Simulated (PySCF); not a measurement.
# B2BrH4NO: the cost of one run

Programs: PySCF 2.14.0, with density-fitted response routines of our own. Each step states its level of theory. These are calculated values for one molecule in the gas phase, unless marked as measured. Atoms are numbered from 0 throughout.

### 1 Starting geometry

9 atoms, charge 0, multiplicity 1; geometry from: PBE0-D3(BJ)/def2-SVP.

Bonds of the start (Å): B0–O1 1.35, O1–B2 1.37, B2–N3 1.39, B2–Br4 1.94, B0–H5 1.21, B0–H6 1.21, N3–H7 1.01, N3–H8 1.01.

### 2 Shielding tensors: HF/pcSseg-2

Job settings and geometry (Å):

```
{"job": {"kind": "nmr", "xc": "HF", "basis": "pcSseg-2", "pop": false}, "charge": 0, "multiplicity": 1}
B     -1.781016     0.600893     0.391404
O     -0.428750     0.618329     0.418410
B      0.525050    -0.229398    -0.087617
N      1.780866    -0.287474     0.505206
Br     0.161109    -1.329165    -1.644512
H     -2.374371    -0.339839    -0.085991
H     -2.352895     1.550459     0.875151
H      2.006339     0.275836     1.315258
H      2.522773    -0.883977     0.169487
```

Level: GIAO HF/pcSseg-2 NMR shielding, non-relativistic, gas phase.

Launch:

```console
$ OMP_NUM_THREADS=1 python probes_run.py task.json out
```

The driver reads the jobs from task.json and runs them one after another.

Q: Estimate the wall time and peak memory of this first job on 1 thread of Arm Neoverse V1, shared host.

About 27 s, with a peak of 1 GiB.
